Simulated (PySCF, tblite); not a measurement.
# BGeH13N3O2−, an ion with solvent molecules: infrared bands, NMR shifts, interaction energy and electronic excitations, part 4 of 4

tblite 0.8.0 and PySCF 2.14.0. Atoms count from 0, parts from 1. The steps go on from the part before.

### Step 6. Nuclear shieldings: HF/pcSseg-1 in methanol

What the job is given:

```
{"job": {"kind": "nmr", "xc": "HF", "basis": "pcSseg-1", "pop": false, "solvent": "methanol", "scf": {"aux": "def2-universal-jkfit"}, "grid": 1}, "charge": -1, "multiplicity": 1, "parts": [{"atoms": "0-7", "charge": -1, "multiplicity": 1}, {"atoms": "8-11", "charge": 0, "multiplicity": 1}, {"atoms": "12-15", "charge": 0, "multiplicity": 1}, {"atoms": "16-19", "charge": 0, "multiplicity": 1}]}
O      1.851260    -0.156792    -0.251565
B      0.764418    -0.370672     0.567512
O      1.023879    -0.908065     1.816574
Ge    -1.256780    -0.152269    -0.024303
H      2.706939    -0.357228     0.153714
H      1.962873    -1.031166     2.016698
H     -0.834724     1.008460    -1.201314
H     -1.436151     1.143390     1.105036
N     -2.521589     3.423950    -0.851992
H     -2.256926     3.652239     0.102297
H     -3.439484     2.994170    -0.783430
H     -1.900842     2.651976    -1.107050
N      1.239857     1.813351     3.402194
H      0.363583     2.141356     3.798706
H      1.395023     2.397985     2.580627
H      1.025704     0.892395     3.022911
N      0.872219     2.928927     0.535385
H      0.067635     2.322815     0.725970
H      0.532638     3.611063    -0.137264
H      1.500129     2.319117     0.018141
```

Method: GIAO HF/pcSseg-1 NMR shielding, non-relativistic, IEF-PCM methanol.

Log:

```text
final grid: 70456 points
cycle   1  E = -2420.4362707639  dE = -1.016e+00  |g| = 7.991e-01  |ddm| = 3.576e+00
cycle   2  E = -2420.5440034716  dE = -1.077e-01  |g| = 3.971e-01  |ddm| = 8.033e-01
cycle   3  E = -2420.5687808365  dE = -2.478e-02  |g| = 7.683e-02  |ddm| = 2.684e-01
cycle   4  E = -2420.5711403261  dE = -2.359e-03  |g| = 1.754e-02  |ddm| = 1.616e-01
cycle   5  E = -2420.5713808466  dE = -2.405e-04  |g| = 6.589e-03  |ddm| = 6.708e-02
cycle   6  E = -2420.5714038249  dE = -2.298e-05  |g| = 2.428e-03  |ddm| = 1.924e-02
cycle   7  E = -2420.5714091628  dE = -5.338e-06  |g| = 5.336e-04  |ddm| = 1.254e-02
cycle   8  E = -2420.5714093834  dE = -2.207e-07  |g| = 2.014e-04  |ddm| = 2.441e-03
cycle   9  E = -2420.5714093968  dE = -1.336e-08  |g| = 4.640e-05  |ddm| = 3.858e-04
cycle  10  E = -2420.5714093985  dE = -1.755e-09  |g| = 1.360e-05  |ddm| = 1.517e-04
cycle  11  E = -2420.5714093988  dE = -2.178e-10  |g| = 4.010e-06  |ddm| = 6.033e-05
converged SCF energy = -2420.5714093988

GIAO shielding tensors (ppm)
atom      isotropic    diamagn.    paramagn.     s11        s22        s33       span
  0 O      209.528     393.604    -184.076    115.908    241.629    271.047    155.139
  1 B       69.843     195.745    -125.903     17.813     89.505    102.211     84.398
  2 O      205.119     392.168    -187.050    103.209    247.491    264.656    161.447
  3 Ge    1869.129    2759.661    -890.532   1747.224   1882.479   1977.683    230.459
  4 H       27.519      32.650      -5.131     21.541     22.196     38.819     17.278
  5 H       27.735      32.276      -4.542     21.726     22.992     38.485     16.759
  6 H       29.786      35.308      -5.522     25.179     27.821     36.359     11.180
  7 H       29.662      35.874      -6.212     25.608     28.129     35.248      9.639
  8 N      254.690     321.751     -67.061    230.840    258.121    275.108     44.268
  9 H       31.481      33.910      -2.429     24.898     29.081     40.464     15.566
 10 H       31.368      32.364      -0.996     24.895     27.685     41.523     16.628
 11 H       29.771      36.454      -6.683     21.795     22.850     44.668     22.873
 12 N      260.401     322.910     -62.509    234.446    270.641    276.116     41.670
 13 H       31.596      32.402      -0.807     25.558     27.282     41.947     16.388
 14 H       29.513      33.034      -3.521     20.354     24.520     43.664     23.310
 15 H       30.162      35.692      -5.530     21.068     24.330     45.089     24.021
 16 N      240.669     323.975     -83.306    223.801    231.574    266.631     42.829
 17 H       29.091      38.318      -9.227     20.884     23.100     43.289     22.405
 18 H       31.092      33.212      -2.120     24.440     27.253     41.582     17.142
 19 H       30.644      36.132      -5.488     23.829     28.170     39.934     16.105

== part 1 alone, relaxed ==
final grid: 32848 points
cycle   1  E = -2251.9096998951  dE = -6.227e-01  |g| = 7.165e-01  |ddm| = 2.611e+00
cycle   2  E = -2251.9843830957  dE = -7.468e-02  |g| = 3.871e-01  |ddm| = 7.286e-01
cycle   3  E = -2252.0069170306  dE = -2.253e-02  |g| = 5.639e-02  |ddm| = 2.407e-01
cycle   4  E = -2252.0085183278  dE = -1.601e-03  |g| = 1.392e-02  |ddm| = 1.566e-01
cycle   5  E = -2252.0086894087  dE = -1.711e-04  |g| = 5.308e-03  |ddm| = 6.505e-02
cycle   6  E = -2252.0087051476  dE = -1.574e-05  |g| = 2.253e-03  |ddm| = 1.860e-02
cycle   7  E = -2252.0087098437  dE = -4.696e-06  |g| = 4.933e-04  |ddm| = 1.319e-02
cycle   8  E = -2252.0087101411  dE = -2.974e-07  |g| = 1.322e-04  |ddm| = 3.049e-03
cycle   9  E = -2252.0087101617  dE = -2.057e-08  |g| = 4.609e-05  |ddm| = 5.952e-04
cycle  10  E = -2252.0087101643  dE = -2.659e-09  |g| = 1.611e-05  |ddm| = 2.090e-04
cycle  11  E = -2252.0087101647  dE = -3.465e-10  |g| = 2.795e-06  |ddm| = 9.819e-05
converged SCF energy = -2252.0087101647

GIAO shielding tensors (ppm)
atom      isotropic    diamagn.    paramagn.     s11        s22        s33       span
  0 O      210.693     390.796    -180.103    116.412    238.527    277.141    160.729
  1 B       68.635     190.924    -122.288     12.197     93.815     99.894     87.697
  2 O      210.723     390.781    -180.057    116.335    238.636    277.200    160.865
  3 Ge    2019.497    2755.985    -736.487   1921.012   2021.790   2115.691    194.679
  4 H       27.827      31.142      -3.315     21.678     22.615     39.188     17.510
  5 H       27.827      31.140      -3.312     21.680     22.619     39.182     17.502
  6 H       31.061      30.414       0.647     24.975     28.019     40.190     15.215
  7 H       31.054      30.407       0.647     24.976     28.002     40.184     15.208

== part 2 alone, relaxed ==
final grid: 12536 points
cycle   1  E = -56.1805112768  dE = -1.575e-01  |g| = 2.126e-01  |ddm| = 1.394e+00
cycle   2  E = -56.1912429617  dE = -1.073e-02  |g| = 6.420e-02  |ddm| = 1.720e-01
cycle   3  E = -56.1921661386  dE = -9.232e-04  |g| = 2.250e-02  |ddm| = 4.771e-02
cycle   4  E = -56.1923157018  dE = -1.496e-04  |g| = 4.897e-03  |ddm| = 1.950e-02
cycle   5  E = -56.1923315489  dE = -1.585e-05  |g| = 1.324e-03  |ddm| = 8.774e-03
cycle   6  E = -56.1923334849  dE = -1.936e-06  |g| = 3.135e-04  |ddm| = 3.957e-03
cycle   7  E = -56.1923335817  dE = -9.680e-08  |g| = 2.416e-05  |ddm| = 1.051e-03
cycle   8  E = -56.1923335820  dE = -2.580e-10  |g| = 1.942e-06  |ddm| = 5.174e-05
converged SCF energy = -56.1923335820

GIAO shielding tensors (ppm)
atom      isotropic    diamagn.    paramagn.     s11        s22        s33       span
  0 N      270.821     315.075     -44.255    235.230    288.602    288.629     53.399
  1 H       31.166      30.781       0.384     25.036     25.672     42.790     17.754
  2 H       31.165      30.780       0.385     25.036     25.672     42.789     17.753
  3 H       31.168      30.785       0.383     25.039     25.673     42.794     17.755
```

Run time: 53 s. Hardware: 1 thread of Intel Xeon at 2.50GHz, shared host; peak memory 1.1 GiB.

In short: σ O2 205.1, O0 209.5, B1 69.8, Ge3 1869, H4 27.52, H5 27.73 ppm.

### Step 7. TDDFT and polarisability: KT3/6-31G*

What the job is given:

```
{"job": {"kind": "uv", "xc": "KT3", "basis": "6-31G*", "nstates": 6, "ntriplets": 2, "tda": false, "scf": {"max_cycle": 75}, "iso": false}, "charge": -1, "multiplicity": 1, "parts": [{"atoms": "0-7", "charge": -1, "multiplicity": 1}, {"atoms": "8-11", "charge": 0, "multiplicity": 1}, {"atoms": "12-15", "charge": 0, "multiplicity": 1}, {"atoms": "16-19", "charge": 0, "multiplicity": 1}]}
O      1.851260    -0.156792    -0.251565
B      0.764418    -0.370672     0.567512
O      1.023879    -0.908065     1.816574
Ge    -1.256780    -0.152269    -0.024303
H      2.706939    -0.357228     0.153714
H      1.962873    -1.031166     2.016698
H     -0.834724     1.008460    -1.201314
H     -1.436151     1.143390     1.105036
N     -2.521589     3.423950    -0.851992
H     -2.256926     3.652239     0.102297
H     -3.439484     2.994170    -0.783430
H     -1.900842     2.651976    -1.107050
N      1.239857     1.813351     3.402194
H      0.363583     2.141356     3.798706
H      1.395023     2.397985     2.580627
H      1.025704     0.892395     3.022911
N      1.133621     2.663456     1.558006
H      0.329037     2.057344     1.748591
H      0.794040     3.345592     0.885357
H      1.761531     2.053646     1.040762
```

Method: TDDFT KT3/6-31G*, vertical, gas phase, core orbitals frozen in the response.

Log:

```text
final grid: 149480 points
cycle   1  E = -2436.4816715026  dE =  5.146e-02  |g| = 1.360e+00  |ddm| = 3.818e+00
cycle   2  E = -2435.4756411696  dE =  1.006e+00  |g| = 2.415e+00  |ddm| = 6.163e+00
cycle   3  E = -2436.8573877095  dE = -1.382e+00  |g| = 3.136e-01  |ddm| = 5.500e+00
cycle   4  E = -2436.8831162103  dE = -2.573e-02  |g| = 1.269e-01  |ddm| = 7.161e-01
cycle   5  E = -2436.8861451626  dE = -3.029e-03  |g| = 3.621e-02  |ddm| = 1.249e-01
cycle   6  E = -2436.8864918938  dE = -3.467e-04  |g| = 1.175e-02  |ddm| = 6.502e-02
cycle   7  E = -2436.8865206372  dE = -2.874e-05  |g| = 4.629e-03  |ddm| = 1.639e-02
cycle   8  E = -2436.8865243755  dE = -3.738e-06  |g| = 1.439e-03  |ddm| = 5.168e-03
cycle   9  E = -2436.8865248328  dE = -4.574e-07  |g| = 3.726e-04  |ddm| = 1.704e-03
cycle  10  E = -2436.8865248564  dE = -2.352e-08  |g| = 8.804e-05  |ddm| = 3.940e-04
cycle  11  E = -2436.8865248581  dE = -1.707e-09  |g| = 4.517e-05  |ddm| = 1.529e-04
cycle  12  E = -2436.8865248585  dE = -4.525e-10  |g| = 4.754e-06  |ddm| = 4.887e-05
converged SCF energy = -2436.8865248585

Static polarisability (au): isotropic 101.954, principal 84.162 96.364 125.337

Singlet excitations
state   eV       nm        f      main configurations
  1   3.6019    344.2   0.02196   H->L 0.86, H-1->L 0.14
  2   3.8417    322.7   0.05482   H-1->L 0.84, H->L 0.12
  3   4.1894    295.9   0.00320   H->L+1 0.72, H-1->L+1 0.27
  4   4.5733    271.1   0.04609   H-1->L+1 0.53, H->L+1 0.17, H->L+2 0.17
  5   4.7077    263.4   0.02546   H->L+2 0.47, H-1->L+2 0.20, H->L+3 0.20
  6   4.7863    259.0   0.03740   H->L+3 0.59, H->L+2 0.20, H-1->L+1 0.13

Triplet excitations (Tamm-Dancoff, eV): 3.4638 3.6574
```

Run time: 91 s. Hardware: 1 thread of Intel Xeon at 2.50GHz, shared host; peak memory 0.7 GiB.

The run ended normally, but its values are not to be used: the contact was pushed to 0.5 of its length.

### Step 8. Side by side: NMR shifts

Isotropic shieldings (ppm) of some atoms, chosen among heavy atoms and hydrogens apart, with basis size and wall time:

| run | H4 | H5 | O2 | O0 | B1 | Ge3 | N16 | functions | time |
| --- | --- | --- | --- | --- | --- | --- | --- | --- | --- |
| PBE0/pcSseg-1 | 29.00 | 29.25 | 178.4 | 185.1 | 56.1 | 1820 | 230.0 | 208 | 2.6 min |
| HF/pcSseg-1 in methanol | 27.52 | 27.73 | 205.1 | 209.5 | 69.8 | 1869 | 240.7 | 208 | 53 s |

### Step 9. Outcome

The summary covers parts 1 to 4.

| quantity | value |
| --- | --- |
| binding energy (GFN2-xTB) | -25.77 kcal/mol (rough: tight binding is poor for bare ions) |
| strongest single infrared mode (GFN2-xTB) | 758 cm⁻¹ |
| $^{1}$H shifts against TMS (PBE0/pcSseg-1) | 3.19, 2.91, 2.79, 2.72, 2.47, 2.23, 2.19, 1.40, 0.80, -0.03, -0.30, -0.46, -0.67 ppm |
| $^{17}$O shifts against H2O (PBE0/pcSseg-1) | 157.7, 151.0 ppm |
| $^{11}$B shifts against BF3·OEt2 (PBE0/pcSseg-1) | 43.9 ppm |
| $^{73}$Ge shifts against GeMe4 (PBE0/pcSseg-1) | -489 ppm |
| $^{15}$N shifts against NH3 (PBE0/pcSseg-1) | 37.7, 20.4, 13.3 ppm |
| largest proton shift on binding | H17, +3.19 ppm |
| interaction energy, counterpoise (PBE0-D3(BJ)/def2-SVP) | -21.19 kcal/mol |
| superposition error | 9.67 kcal/mol |
| binding energy (with deformation) | -18.89 kcal/mol |
| ΔG of binding, 298 K, 1 atm (xTB thermal terms) | +10.3 kcal/mol |
| range of the shielding of Ge3 | 1820 to 1869 ppm |
| runs | 6, of which 0 failed and 1 ended on unsound input |

At its xTB geometry the search ends with the contact H14···N16 (hydrogen bond, 2.18 Å); 3 starts can't prove it the lowest minimum. Further contacts there: H15···O2 (hydrogen bond, 2.17 Å). No mode is imaginary at GFN2-xTB; the softest lies at 23 cm⁻¹. At PBE0/pcSseg-1: The largest span, 170 ppm, is at Ge3, where the paramagnetic term is -939 ppm. On binding (GIAO PBE0/pcSseg-1 NMR shielding, non-relativistic, gas phase), H17 moves most among the protons, 3.19 ppm downfield. Of the attraction, electrostatic 56 %, orbital 35 %, dispersion 9 %; Pauli repulsion takes back 22.28 kcal/mol. The terms sum to the uncorrected energy, so the orbital term holds the superposition error. With harmonic xTB thermal terms the free energy of binding in the gas phase is about +10.3 kcal/mol; soft modes make that rough. The geometry is that of tight binding, not a minimum at this level, so the binding values are rough. A part with a negative deformation was relaxed at another level. Spin-orbit coupling is left out, which matters for shieldings and couplings at and beside the heavy atoms.
